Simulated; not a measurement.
**V3MoO6: from the listed structure to its properties**

Computed with an electronic-structure code (DFT PBE+U, scalar-relativistic, plane waves, PAW, unless a step's input says otherwise).

### 1 Starting point

It takes space group R3 (No. 146, trigonal). Conventional cell: a = 5.233 Å, b = 5.233 Å, c = 14.282 Å, α = 90.00°, β = 90.00°, γ = 120.00°. V (site symmetry 3) is surrounded by 6 O at 2.04 to 2.09 Å. Around V (site symmetry 3) lie 6 O at 2.03 to 2.13 Å. V (site symmetry 3) is surrounded by 6 O at 2.02 to 2.14 Å. Mo (site symmetry 3) has 6 O at 2.14 to 2.19 Å as nearest neighbours. O (site symmetry 1) is surrounded by 3 V at 2.03 to 2.14 Å and 1 Mo at 2.19 Å. O (site symmetry 1) is surrounded by 3 V at 2.02 to 2.13 Å and 1 Mo at 2.14 Å.

Structure file:

```
V Mo O
1.0
     2.61651    1.51064    4.76064
    -2.61651    1.51064    4.76064
     0.00000   -3.02129    4.76064
V Mo O
3 1 6
Direct
  0.35041 0.35041 0.35041
  0.14928 0.14928 0.14928
  0.65065 0.65065 0.65065
  0.85080 0.85080 0.85080
  0.43431 0.05614 0.75294
  0.05614 0.75294 0.43431
  0.75294 0.43431 0.05614
  0.94820 0.26705 0.54022
  0.26705 0.54022 0.94820
  0.54022 0.94820 0.26705
```

Source of the structure: the Materials Project (structure only). Such an entry need not be the stable form.

(A quick probe on a coarse mesh, which set the mesh and smearing, is not shown.)

### 3 The relaxation

input.yaml

```yaml
crystal:
  lattice:
    - [2.6165117488, 1.5106437625, 4.7606392327]
    - [-2.6165117488, 1.5106437625, 4.7606392327]
    - [0.0, -3.021287525, 4.7606392327]
  atoms:
    - { symbol: V, position: [0.350412, 0.350412, 0.350412], spin: 1.79 }
    - { symbol: V, position: [0.149281, 0.149281, 0.149281], spin: 1.79 }
    - { symbol: V, position: [0.650654, 0.650654, 0.650654], spin: 1.77 }
    - { symbol: Mo, position: [0.850796, 0.850796, 0.850796], spin: 1.97 }
    - { symbol: O, position: [0.434308, 0.056142, 0.75294] }
    - { symbol: O, position: [0.056142, 0.75294, 0.434308] }
    - { symbol: O, position: [0.75294, 0.434308, 0.056142] }
    - { symbol: O, position: [0.948196, 0.267053, 0.540217] }
    - { symbol: O, position: [0.267053, 0.540217, 0.948196] }
    - { symbol: O, position: [0.540217, 0.948196, 0.267053] }
basis:
  ecutwfc: 420
kpoints:
  mp_grid: { grid: [6, 6, 6] }
hamiltonian:
  xc: pbe
  hubbard:
    sites:
      - { species: V, l: d, u_eff: 3.25 }
      - { species: Mo, l: d, u_eff: 4.38 }
scf:
  occupations: { method: gaussian, width: 0.02 }
output:
  forces: true
  stress: true
  eigenvalues: true
  populations: true
  write_density: true
  write_potential: true
  elf: true
  volumetric_format: npy
magnetization:
  spin_polarized: true
relax:
  adjacent_minimum: "off"
  f_tol: 0.005
  max_steps: 80
  cell: { stress_tol: 0.05 }
```

Command:

```bash
> dft run input.yaml --threads 2 --pin off --max-ram 5120MiB --backend cpu --events-out ev --progress --plain --runs-dir out
```

**Question.** How long does this run take on 2 threads of Arm Neoverse V1, shared host, and how much memory does it need?

About 9.7 min, with a peak of 0.99 GiB.
